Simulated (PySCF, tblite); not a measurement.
# methyl ethanesulfonate (C₃H₈O₃S): a rotation path, then NMR shifts on frames, part 2 of 2

tblite 0.8.0 and PySCF 2.14.0. Atoms count from 0. Earlier steps stand in the parts before.

### 5 Nuclear shieldings: image 4, PBE0/pcSseg-1

The job: settings as JSON, then the geometry in Å.

```
{"job": {"kind": "nmr", "xc": "PBE0", "basis": "pcSseg-1", "pop": false}, "charge": 0, "multiplicity": 1}
C     -2.231800     0.523200     0.155000
C     -0.947300    -0.177200     0.528500
S      0.150600    -0.215000    -0.928300
O      0.546800    -1.570100    -1.174200
O     -0.414300     0.544700    -1.991100
O      1.441600     0.613800    -0.417700
C      2.453200    -0.102300     0.258500
H     -2.025200     1.559500    -0.097400
H     -2.669300     0.048300    -0.719000
H     -2.947700     0.489500     0.974300
H     -1.098200    -1.215900     0.806900
H     -0.405200     0.347600     1.309200
H      3.412200     0.328800    -0.028500
H      2.410400    -1.152200    -0.038900
H      2.319500    -0.014700     1.340700
```

Level: GIAO PBE0/pcSseg-1 NMR shielding, non-relativistic, gas phase.

Standard output:

```text
coarse grid: 13104 points
cycle   1  E = -742.0240499214  dE =  1.659e+00  |g| = 1.185e+00  |ddm| = 3.590e+00
cycle   2  E = -741.5176442752  dE =  5.064e-01  |g| = 2.061e+00  |ddm| = 2.346e+00
cycle   3  E = -742.2641549992  dE = -7.465e-01  |g| = 2.180e-01  |ddm| = 1.645e+00
cycle   4  E = -742.2725972035  dE = -8.442e-03  |g| = 9.084e-02  |ddm| = 2.139e-01
cycle   5  E = -742.2739097049  dE = -1.313e-03  |g| = 2.612e-02  |ddm| = 6.316e-02
cycle   6  E = -742.2740503440  dE = -1.406e-04  |g| = 5.349e-03  |ddm| = 2.182e-02
cycle   7  E = -742.2740562155  dE = -5.872e-06  |g| = 1.451e-03  |ddm| = 5.161e-03
final grid: 121976 points
cycle   8  E = -742.3499326487  dE = -2.280e-05  |g| = 1.287e-02  |ddm| = 2.342e-02
cycle   9  E = -742.3499002135  dE =  3.244e-05  |g| = 1.808e-02  |ddm| = 2.241e-02
cycle  10  E = -742.3499651177  dE = -6.490e-05  |g| = 1.908e-03  |ddm| = 1.377e-02
cycle  11  E = -742.3499657827  dE = -6.650e-07  |g| = 2.803e-04  |ddm| = 1.499e-03
cycle  12  E = -742.3499657931  dE = -1.041e-08  |g| = 1.716e-04  |ddm| = 3.049e-04
cycle  13  E = -742.3499657982  dE = -5.162e-09  |g| = 3.046e-05  |ddm| = 1.310e-04
cycle  14  E = -742.3499657984  dE = -1.596e-10  |g| = 1.119e-05  |ddm| = 2.688e-05
converged SCF energy = -742.3499657984

GIAO shielding tensors (ppm)
atom      isotropic    diamagn.    paramagn.     s11        s22        s33       span
  0 C      175.494     246.831     -71.337    164.743    178.491    183.248     18.505
  1 C      130.791     257.749    -126.959     99.237    112.120    181.015     81.778
  2 S      179.172    1053.427    -874.254     36.276    156.219    345.022    308.745
  3 O      104.948     401.212    -296.264     69.985     83.523    161.336     91.351
  4 O      117.806     399.265    -281.459     71.517    119.889    162.014     90.497
  5 O      159.318     404.383    -245.064     13.795    143.058    321.102    307.307
  6 C      132.606     246.029    -113.423    103.323    108.119    186.374     83.051
  7 H       30.253      30.018       0.235     25.872     28.983     35.904     10.032
  8 H       30.127      29.253       0.873     25.549     29.165     35.666     10.117
  9 H       30.484      27.877       2.606     25.806     27.350     38.295     12.490
 10 H       28.729      32.596      -3.867     24.524     29.290     32.373      7.849
 11 H       28.636      34.041      -5.405     24.364     30.034     31.509      7.145
 12 H       27.671      27.774      -0.103     23.335     25.471     34.207     10.872
 13 H       27.065      29.588      -2.523     23.173     26.817     31.205      8.033
 14 H       28.177      30.405      -2.227     23.776     26.276     34.480     10.704
```

Wall time 58 s (1 thread, shared host).

In short: δ C1 56.1, C6 54.3, C0 11.4, S2 325, H13 4.65, H12 4.05 ppm.

### 6 NMR shieldings: image 6, PBE0/pcSseg-1

The job: settings as JSON, then the geometry in Å.

```
{"job": {"kind": "nmr", "xc": "PBE0", "basis": "pcSseg-1", "pop": false}, "charge": 0, "multiplicity": 1}
C     -2.307000     0.326000     0.113900
C     -0.886100     0.089400     0.570300
S      0.175400     0.027700    -0.903400
O      0.366900    -1.340700    -1.281500
O     -0.286900     0.959200    -1.875000
O      1.573600     0.613600    -0.341800
C      2.474500    -0.293700     0.257400
H     -2.380800     1.303100    -0.355900
H     -2.586700    -0.424400    -0.621500
H     -2.999800     0.277000     0.952000
H     -0.759600    -0.869900     1.062600
H     -0.509900     0.897300     1.189700
H      3.484600     0.018200    -0.008200
H      2.279600    -1.297700    -0.125200
H      2.357800    -0.277200     1.344800
```

With the program's defaults for keys left out, this is: GIAO PBE0/pcSseg-1 NMR shielding, non-relativistic, gas phase.

Standard output:

```text
coarse grid: 13104 points
cycle   1  E = -742.0287786768  dE =  1.662e+00  |g| = 1.182e+00  |ddm| = 3.590e+00
cycle   2  E = -741.5298476999  dE =  4.989e-01  |g| = 2.050e+00  |ddm| = 2.323e+00
cycle   3  E = -742.2678279696  dE = -7.380e-01  |g| = 2.130e-01  |ddm| = 1.623e+00
cycle   4  E = -742.2758370865  dE = -8.009e-03  |g| = 8.997e-02  |ddm| = 2.108e-01
cycle   5  E = -742.2771206544  dE = -1.284e-03  |g| = 2.583e-02  |ddm| = 6.333e-02
cycle   6  E = -742.2772580003  dE = -1.373e-04  |g| = 5.335e-03  |ddm| = 2.196e-02
cycle   7  E = -742.2772638767  dE = -5.876e-06  |g| = 1.397e-03  |ddm| = 5.230e-03
final grid: 121976 points
cycle   8  E = -742.3520352209  dE = -2.344e-05  |g| = 1.334e-02  |ddm| = 2.417e-02
cycle   9  E = -742.3519999344  dE =  3.529e-05  |g| = 1.885e-02  |ddm| = 2.315e-02
cycle  10  E = -742.3520696030  dE = -6.967e-05  |g| = 1.918e-03  |ddm| = 1.428e-02
cycle  11  E = -742.3520702767  dE = -6.737e-07  |g| = 2.761e-04  |ddm| = 1.523e-03
cycle  12  E = -742.3520702877  dE = -1.098e-08  |g| = 1.611e-04  |ddm| = 2.996e-04
cycle  13  E = -742.3520702921  dE = -4.474e-09  |g| = 3.173e-05  |ddm| = 1.248e-04
cycle  14  E = -742.3520702923  dE = -1.764e-10  |g| = 1.015e-05  |ddm| = 2.756e-05
converged SCF energy = -742.3520702923

GIAO shielding tensors (ppm)
atom      isotropic    diamagn.    paramagn.     s11        s22        s33       span
  0 C      176.837     246.881     -70.044    167.412    178.470    184.629     17.217
  1 C      131.726     257.897    -126.171    106.856    110.249    178.072     71.216
  2 S      177.399    1053.867    -876.467     40.290    157.420    334.488    294.197
  3 O      118.684     401.695    -283.011     74.041    119.185    162.826     88.785
  4 O      122.511     399.421    -276.910     79.257    115.570    172.707     93.450
  5 O      161.574     403.814    -242.240     20.088    140.744    323.891    303.803
  6 C      132.162     246.341    -114.179    102.766    107.951    185.769     83.004
  7 H       29.944      29.420       0.524     25.168     29.092     35.572     10.404
  8 H       30.277      29.123       1.154     25.730     29.206     35.894     10.165
  9 H       30.436      27.850       2.587     25.825     27.262     38.223     12.398
 10 H       28.763      33.547      -4.784     24.781     29.404     32.104      7.323
 11 H       28.798      33.466      -4.668     24.366     29.639     32.389      8.022
 12 H       27.651      27.731      -0.080     23.343     25.407     34.204     10.861
 13 H       27.078      29.669      -2.592     23.209     26.722     31.302      8.093
 14 H       28.133      30.442      -2.310     23.703     26.223     34.472     10.769
```

Run time: 63 s. Hardware: 1 thread, shared host.

Key values: δ C1 55.2, C6 54.8, C0 10.1, S2 326, H13 4.64, H12 4.07 ppm.

### 7 Nuclear shieldings: image 8, PBE0/pcSseg-1

The job: settings as JSON, then the geometry in Å.

```
{"job": {"kind": "nmr", "xc": "PBE0", "basis": "pcSseg-1", "pop": false}, "charge": 0, "multiplicity": 1}
C     -2.266600     0.093900     0.116400
C     -0.854000     0.364500     0.580400
S      0.207300     0.296600    -0.884500
O      0.202000    -1.036100    -1.408800
O     -0.109000     1.383900    -1.746700
O      1.665600     0.608400    -0.262400
C      2.405500    -0.482900     0.244100
H     -2.552900     0.838200    -0.622500
H     -2.313200    -0.887200    -0.349800
H     -2.967800     0.127100     0.948100
H     -0.488700    -0.393400     1.266000
H     -0.728600     1.358700     0.995800
H      3.455800    -0.309200     0.011700
H      2.064100    -1.401500    -0.237400
H      2.276100    -0.553200     1.327600
```

With the program's defaults for keys left out, this is: GIAO PBE0/pcSseg-1 NMR shielding, non-relativistic, gas phase.

Standard output:

```text
coarse grid: 13104 points
cycle   1  E = -742.0313540834  dE =  1.670e+00  |g| = 1.180e+00  |ddm| = 3.589e+00
cycle   2  E = -741.5392356613  dE =  4.921e-01  |g| = 2.040e+00  |ddm| = 2.282e+00
cycle   3  E = -742.2697669258  dE = -7.305e-01  |g| = 2.093e-01  |ddm| = 1.588e+00
cycle   4  E = -742.2774904234  dE = -7.723e-03  |g| = 8.942e-02  |ddm| = 2.087e-01
cycle   5  E = -742.2787580556  dE = -1.268e-03  |g| = 2.570e-02  |ddm| = 6.362e-02
cycle   6  E = -742.2788935521  dE = -1.355e-04  |g| = 5.325e-03  |ddm| = 2.209e-02
cycle   7  E = -742.2788994569  dE = -5.905e-06  |g| = 1.303e-03  |ddm| = 5.293e-03
final grid: 121976 points
cycle   8  E = -742.3538617658  dE = -2.315e-05  |g| = 1.320e-02  |ddm| = 2.414e-02
cycle   9  E = -742.3538270085  dE =  3.476e-05  |g| = 1.868e-02  |ddm| = 2.314e-02
cycle  10  E = -742.3538955923  dE = -6.858e-05  |g| = 1.852e-03  |ddm| = 1.413e-02
cycle  11  E = -742.3538962199  dE = -6.276e-07  |g| = 2.514e-04  |ddm| = 1.478e-03
cycle  12  E = -742.3538962298  dE = -9.932e-09  |g| = 1.387e-04  |ddm| = 2.766e-04
cycle  13  E = -742.3538962330  dE = -3.210e-09  |g| = 3.382e-05  |ddm| = 1.113e-04
cycle  14  E = -742.3538962333  dE = -2.146e-10  |g| = 7.594e-06  |ddm| = 2.809e-05
converged SCF energy = -742.3538962333

GIAO shielding tensors (ppm)
atom      isotropic    diamagn.    paramagn.     s11        s22        s33       span
  0 C      178.289     247.982     -69.693    169.560    176.551    188.755     19.195
  1 C      134.277     257.279    -123.002    109.146    119.881    173.806     64.660
  2 S      174.772    1053.869    -879.098     42.006    157.859    324.451    282.446
  3 O      131.394     401.994    -270.600     80.627    144.549    169.004     88.377
  4 O      123.195     399.141    -275.946     81.887    116.562    171.136     89.249
  5 O      170.902     403.127    -232.225     47.645    143.079    321.982    274.337
  6 C      132.215     246.992    -114.777    102.457    107.951    186.236     83.779
  7 H       29.996      29.109       0.887     25.037     29.335     35.616     10.579
  8 H       30.132      29.832       0.301     25.214     29.620     35.562     10.349
  9 H       30.417      28.048       2.369     25.919     27.165     38.167     12.249
 10 H       29.058      34.177      -5.120     24.727     29.866     32.579      7.852
 11 H       28.992      32.526      -3.534     25.023     28.642     33.310      8.288
 12 H       27.642      27.777      -0.135     23.345     25.310     34.270     10.925
 13 H       27.162      29.921      -2.759     23.203     26.786     31.497      8.294
 14 H       28.177      30.565      -2.388     23.733     26.214     34.583     10.850
```

Wall time 57 s (1 thread, shared host).

Key values: δ C6 54.7, C1 52.6, C0 8.6, S2 329, H13 4.55, H12 4.08 ppm.

### 8 Comparing the runs: NMR shifts

Shifts (ppm) of some atoms, chosen among heavy atoms and hydrogens apart, with basis size and wall time:

| frame | C1 | H11 | H7 | S2 | O3 | O4 | O5 | functions | time |
| --- | --- | --- | --- | --- | --- | --- | --- | --- | --- |
| image 0 | 51.6 | 2.70 | 1.34 | 325 | 214.3 | 212.9 | 153.7 | 166 | 88 s |
| image 2 | 53.2 | 2.83 | 1.25 | 324 | 220.5 | 218.1 | 163.8 | 166 | 64 s |
| image 4 | 56.1 | 3.08 | 1.46 | 325 | 231.1 | 218.3 | 176.8 | 166 | 58 s |
| image 6 | 55.2 | 2.92 | 1.77 | 326 | 217.4 | 213.6 | 174.5 | 166 | 63 s |
| image 8 | 52.6 | 2.73 | 1.72 | 329 | 204.7 | 212.9 | 165.2 | 166 | 57 s |

### 9 What came out

The summary covers parts 1 to 2.

| quantity | value |
| --- | --- |
| barrier | 0.082 eV (1.9 kcal/mol) at image 4 |
| end to end (GFN2-xTB) | 0.017 eV |
| 13C shifts against TMS (PBE0/pcSseg-1, image 0) | 54.5, 51.6, 10.2 ppm |
| 1H shifts against TMS (PBE0/pcSseg-1, image 0) | 4.56, 4.03, 3.38, 2.76, 2.70, 1.72, 1.34, 1.19 ppm |
| 33S shifts against CS2 (PBE0/pcSseg-1, image 0) | 325 ppm |
| 17O shifts against H2O (PBE0/pcSseg-1, image 0) | 214.3, 212.9, 153.7 ppm |
| surface potential, least and greatest | -1.64 V and 1.45 V |
| range of the shift of O3 | 204.7 to 231.1 ppm |

Along the band the dihedral turns by 118°, and the top (dihedral 119°) lies 1.9 kcal/mol above the start (GFN2-xTB, rough), so at room temperature this motion is fast. Ends this close can change order at a higher level. The top was not checked by a frequency run. Shifts at one fixed geometry are not the observed spectrum, which averages over the motion. In the first frame run (image 0): The largest span, 314 ppm, is at S2, where the paramagnetic term is -874 ppm. In ppm, O3 moves most: its shift spreads over 26.4 ppm, from 204.7 (image 8) to 231.1 (image 4).
